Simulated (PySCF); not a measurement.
# HS···CN-···HMg: magnetic exchange, part 2 of 2

PySCF 2.14.0. Atoms count from 0.

### Step 5. Magnetic exchange: CASSCF and SC-NEVPT2/def2-TZVP (2,2)

The job: settings as JSON, then the geometry in Å.

```
{"job": {"kind": "cas", "basis": "def2-TZVP", "active": "magnetic", "zfs": true, "conv": 0.001}, "charge": -1, "high_spin_multiplicity": 3, "spin_sites": [[[0, 1], 1], [[2, 3], 1]]}
S      0.221800     0.000000    -3.684800
H     -1.108800     0.000000    -3.684800
Mg     0.221800     0.000000     3.280200
H      0.221800    -0.000000     5.124100
C      0.821800     0.000000    -0.517300
N     -0.378300     0.000000    -0.517300
```

Level: CASSCF and SC-NEVPT2/def2-TZVP spin states, gas phase.

Log:

```text
start orbitals: natural orbitals of the high-spin HF determinant (converged)
active space: 2 electrons in 2 orbitals, 21 closed; orbitals optimised for multiplicities 3 1
macro   0  E = -690.5881190072  dE =  0.000e+00  |g| = 2.912e-02
macro   1  E = -690.5884951547  dE = -3.761e-04  |g| = 1.209e-02
macro   2  E = -690.5886137440  dE = -1.186e-04  |g| = 5.854e-03
macro   3  E = -690.5886275616  dE = -1.382e-05  |g| = 3.296e-03
macro   4  E = -690.5886316924  dE = -4.131e-06  |g| = 2.457e-03
macro   5  E = -690.5886324059  dE = -7.135e-07  |g| = 1.383e-03
macro   6  E = -690.5886326262  dE = -2.203e-07  |g| = 3.700e-04
CASSCF converged, mean energy = -690.5886326262
2S+1 = 3  root 0  E(CAS) = -690.58851046  E(NEVPT2) = -691.28185056  occupations 1.000 1.000
2S+1 = 1  root 0  E(CAS) = -690.58875479  E(NEVPT2) = -691.28217453  occupations 1.082 0.918
2S+1 = 1  root 1  E(CAS) = -690.38385946  E(NEVPT2) = -691.20163885  occupations 2.000 0.000
2S+1 = 1  root 2  E(CAS) = -690.20764009  E(NEVPT2) = -691.08909252  occupations 2.000 0.000
D(spin-spin) = -0.0125 cm-1, E/D = 0.019
D(spin-orbit) = 0.0000 cm-1, D(total) = -0.0125 cm-1, E/D = 0.019
```

Run time: 11 s. Hardware: 1 thread of Arm Neoverse N1, shared host; peak memory 0.41 GiB.

The zero-field D of this run is left out: a site is a ²Π radical whose second π component lies outside the active space, so the spin-orbit part is missed.

From this job:

| quantity | value |
| --- | --- |
| J (CASSCF) | -27 cm⁻¹ |
| J (NEVPT2) | -36 cm⁻¹ |
| low less high spin (NEVPT2) | -0.2 kcal/mol |
| diradical index y0 | 0.92 |

### Step 6. Magnetic exchange: CASSCF and SC-NEVPT2/def2-TZVP (2,2)

The job: settings as JSON, then the geometry in Å.

```
{"job": {"kind": "cas", "basis": "def2-TZVP", "active": "magnetic", "zfs": true, "xc": "PBE"}, "charge": -1, "high_spin_multiplicity": 3, "spin_sites": [[[0, 1], 1], [[2, 3], 1]]}
S      0.221800     0.000000    -3.684800
H     -1.108800     0.000000    -3.684800
Mg     0.221800     0.000000     3.280200
H      0.221800    -0.000000     5.124100
C      0.821800     0.000000    -0.517300
N     -0.378300     0.000000    -0.517300
```

Level: CASSCF and SC-NEVPT2/def2-TZVP spin states, gas phase.

Log:

```text
start orbitals: natural orbitals of the high-spin PBE determinant (converged)
active space: 2 electrons in 2 orbitals, 21 closed; orbitals optimised for multiplicities 3 1
macro   0  E = -690.5266236771  dE =  0.000e+00  |g| = 1.407e+00
macro   1  E = -690.5750368213  dE = -4.841e-02  |g| = 1.742e-01
macro   2  E = -690.5857704199  dE = -1.073e-02  |g| = 2.363e-01
macro   3  E = -690.5879894708  dE = -2.219e-03  |g| = 1.164e-01
macro   4  E = -690.5885053974  dE = -5.159e-04  |g| = 3.524e-02
macro   5  E = -690.5886132236  dE = -1.078e-04  |g| = 2.027e-02
macro   6  E = -690.5886280709  dE = -1.485e-05  |g| = 5.009e-03
macro   7  E = -690.5886317639  dE = -3.693e-06  |g| = 2.698e-03
macro   8  E = -690.5886323222  dE = -5.582e-07  |g| = 1.356e-03
macro   9  E = -690.5886326109  dE = -2.887e-07  |g| = 4.599e-04
macro  10  E = -690.5886326474  dE = -3.650e-08  |g| = 2.842e-04
CASSCF converged, mean energy = -690.5886326474
2S+1 = 3  root 0  E(CAS) = -690.58851008  E(NEVPT2) = -691.28185264  occupations 1.000 1.000
2S+1 = 1  root 0  E(CAS) = -690.58875521  E(NEVPT2) = -691.28217679  occupations 1.082 0.918
2S+1 = 1  root 1  E(CAS) = -690.38383452  E(NEVPT2) = -691.20163051  occupations 2.000 0.000
2S+1 = 1  root 2  E(CAS) = -690.20761954  E(NEVPT2) = -691.08902226  occupations 2.000 0.000
D(spin-spin) = -0.0125 cm-1, E/D = 0.019
D(spin-orbit) = 0.0000 cm-1, D(total) = -0.0125 cm-1, E/D = 0.019
```

It took 21 s on 1 thread of Arm Neoverse N1, shared host; peak memory 0.44 GiB.

The zero-field D of this run is left out: a site is a ²Π radical whose second π component lies outside the active space, so the spin-orbit part is missed.

From this job:

| quantity | value |
| --- | --- |
| J (CASSCF) | -27 cm⁻¹ |
| J (NEVPT2) | -36 cm⁻¹ |
| low less high spin (NEVPT2) | -0.2 kcal/mol |
| diradical index y0 | 0.92 |

### Step 7. Magnetic exchange: HF/def2-TZVP, other SCF options

The job: settings as JSON, then the geometry in Å.

```
{"job": {"kind": "bs", "xc": "HF", "basis": "def2-TZVP", "rks": true, "scf": {"max_cycle": 84}}, "charge": -1, "high_spin_multiplicity": 3, "spin_sites": [[[0, 1], 1], [[2, 3], 1]]}
S      0.221800     0.000000    -3.684800
H     -1.108800     0.000000    -3.684800
Mg     0.221800     0.000000    -0.550550
H      0.221800    -0.000000     5.124100
C      0.821800     0.000000    -0.517300
N     -0.378300     0.000000    -0.517300
```

Level: HF/def2-TZVP high-spin, broken-symmetry and restricted single points, gas phase.

Log:

```text
high-spin state, multiplicity 3
final grid: 56224 points
cycle   1  E = -680.5142200711  dE =  1.392e+01  |g| = 6.423e-01  |ddm| = 1.209e+01
cycle   2  E = -680.6505146345  dE = -1.363e-01  |g| = 3.287e-01  |ddm| = 2.015e+00
cycle   3  E = -680.6903629055  dE = -3.985e-02  |g| = 8.965e-02  |ddm| = 6.687e-01
cycle   4  E = -680.6941886214  dE = -3.826e-03  |g| = 2.569e-02  |ddm| = 2.211e-01
cycle   5  E = -680.6949923350  dE = -8.037e-04  |g| = 1.180e-02  |ddm| = 1.113e-01
cycle   6  E = -680.6954323588  dE = -4.400e-04  |g| = 8.316e-03  |ddm| = 6.035e-02
cycle   7  E = -680.6956625066  dE = -2.301e-04  |g| = 7.431e-03  |ddm| = 3.404e-02
cycle   8  E = -680.6959993242  dE = -3.368e-04  |g| = 7.279e-03  |ddm| = 4.839e-02
cycle   9  E = -680.6963937427  dE = -3.944e-04  |g| = 6.969e-03  |ddm| = 5.434e-02
cycle  10  E = -680.6974158737  dE = -1.022e-03  |g| = 5.260e-03  |ddm| = 1.517e-01
cycle  11  E = -680.6981444422  dE = -7.286e-04  |g| = 3.778e-03  |ddm| = 1.948e-01
cycle  12  E = -680.6974724580  dE =  6.720e-04  |g| = 9.233e-03  |ddm| = 1.799e-01
cycle  13  E = -680.6981729401  dE = -7.005e-04  |g| = 2.821e-03  |ddm| = 2.263e-01
cycle  14  E = -680.6981818912  dE = -8.951e-06  |g| = 5.758e-04  |ddm| = 2.871e-02
cycle  15  E = -680.6981844635  dE = -2.572e-06  |g| = 2.878e-04  |ddm| = 1.728e-02
cycle  16  E = -680.6981848563  dE = -3.928e-07  |g| = 1.731e-04  |ddm| = 6.551e-03
cycle  17  E = -680.6981849262  dE = -6.991e-08  |g| = 4.597e-05  |ddm| = 2.309e-03
cycle  18  E = -680.6981849308  dE = -4.634e-09  |g| = 2.279e-05  |ddm| = 2.985e-04
converged SCF energy = -680.6981849308

broken-symmetry state, M_S = 0, start: spins of the second site flipped
final grid: 56224 points
cycle   1  E = -680.6966331565  dE = -5.983e-03  |g| = 3.236e-02  |ddm| = 3.110e-01
cycle   2  E = -680.6977544001  dE = -1.121e-03  |g| = 1.538e-02  |ddm| = 8.950e-02
cycle   3  E = -680.6981383284  dE = -3.839e-04  |g| = 4.425e-03  |ddm| = 7.319e-02
cycle   4  E = -680.6981660759  dE = -2.775e-05  |g| = 2.436e-03  |ddm| = 1.429e-02
cycle   5  E = -680.6981788309  dE = -1.276e-05  |g| = 9.081e-04  |ddm| = 1.365e-02
cycle   6  E = -680.6981827302  dE = -3.899e-06  |g| = 5.723e-04  |ddm| = 8.871e-03
cycle   7  E = -680.6981839672  dE = -1.237e-06  |g| = 4.526e-04  |ddm| = 2.741e-03
cycle   8  E = -680.6981857857  dE = -1.818e-06  |g| = 3.373e-04  |ddm| = 5.087e-03
cycle   9  E = -680.6981869045  dE = -1.119e-06  |g| = 1.714e-04  |ddm| = 4.841e-03
cycle  10  E = -680.6981872236  dE = -3.191e-07  |g| = 7.008e-05  |ddm| = 3.171e-03
cycle  11  E = -680.6981872551  dE = -3.147e-08  |g| = 2.596e-05  |ddm| = 1.084e-03
cycle  12  E = -680.6981872584  dE = -3.330e-09  |g| = 1.140e-05  |ddm| = 3.108e-04
converged SCF energy = -680.6981872584

<S^2> high spin = 2.0287, broken symmetry = 1.0286
E(HS) - E(BS) = 0.51 cm-1
J_noodleman = -0.51 cm-1
J_unprojected = -0.26 cm-1
J_yamaguchi = -0.51 cm-1

restricted closed-shell singlet
final grid: 56224 points
cycle   1  E = -679.9870845725  dE =  3.996e-01  |g| = 9.497e-01  |ddm| = 2.380e+00
cycle   2  E = -679.9565154138  dE =  3.057e-02  |g| = 1.453e+00  |ddm| = 3.718e+00
cycle   3  E = -680.4587499949  dE = -5.022e-01  |g| = 4.296e-01  |ddm| = 2.269e+00
cycle   4  E = -680.5152745239  dE = -5.652e-02  |g| = 2.735e-01  |ddm| = 1.396e+00
cycle   5  E = -680.5487168621  dE = -3.344e-02  |g| = 6.633e-02  |ddm| = 4.075e+00
cycle   6  E = -680.5577314510  dE = -9.015e-03  |g| = 7.674e-02  |ddm| = 2.877e+00
cycle   7  E = -680.5591845094  dE = -1.453e-03  |g| = 4.621e-02  |ddm| = 9.738e-01
cycle   8  E = -680.5601003331  dE = -9.158e-04  |g| = 5.780e-03  |ddm| = 9.987e-01
cycle   9  E = -680.5601135316  dE = -1.320e-05  |g| = 1.534e-03  |ddm| = 1.438e-01
cycle  10  E = -680.5601152609  dE = -1.729e-06  |g| = 4.078e-04  |ddm| = 5.514e-02
cycle  11  E = -680.5601154239  dE = -1.630e-07  |g| = 1.110e-04  |ddm| = 1.534e-02
cycle  12  E = -680.5601154313  dE = -7.422e-09  |g| = 4.332e-05  |ddm| = 4.795e-03
converged SCF energy = -680.5601154313
```

Run time: 12 s. Hardware: 1 thread of Arm Neoverse N1, shared host; peak memory 0.44 GiB.

Diagnosis: the input is at fault (atoms too close), so its values are no properties of the molecule.

### Step 8. Spin gaps side by side

J for H = −2J S1·S2; the gap is low spin less high spin (projected; unprojected where the broken-symmetry state collapsed; or NEVPT2):

| step | level | geometry | J (cm⁻¹) | gap (kcal/mol) | time |
| --- | --- | --- | --- | --- | --- |
| 2 | CASSCF and SC-NEVPT2/def2-TZVP (2,2) | one | -36 | -0.2 | 12 s |
| 3 | HF/def2-TZVP | one | 21 | 0.1 | 8.2 s |
| 4 | CAM-B3LYP/def2-TZVP | one | -34 | -0.2 | 30 s |
| 5 | CASSCF and SC-NEVPT2/def2-TZVP (2,2) | one | -36 | -0.2 | 11 s |
| 6 | CASSCF and SC-NEVPT2/def2-TZVP (2,2) | one | -36 | -0.2 | 21 s |

CASSCF times leave out a start SCF that an earlier step had already made.

### Step 9. What came out

The summary covers parts 1 to 2.

| quantity | value |
| --- | --- |
| J (CASSCF) (step 2, CASSCF and SC-NEVPT2/def2-TZVP (2,2)) | -27 cm⁻¹ |
| J (NEVPT2) (step 2, CASSCF and SC-NEVPT2/def2-TZVP (2,2)) | -36 cm⁻¹ |
| low less high spin (NEVPT2) (step 2, CASSCF and SC-NEVPT2/def2-TZVP (2,2)) | -0.2 kcal/mol |
| diradical index y0 (step 2, CASSCF and SC-NEVPT2/def2-TZVP (2,2)) | 0.92 |
| J | -36 (CASSCF and SC-NEVPT2/def2-TZVP (2,2)) to 21 cm⁻¹ (HF/def2-TZVP) |
| runs | 0 failed, 1 ended on unsound input |

In words: The levels with a meaningful J disagree on its sign, from -36 to 21 cm⁻¹.
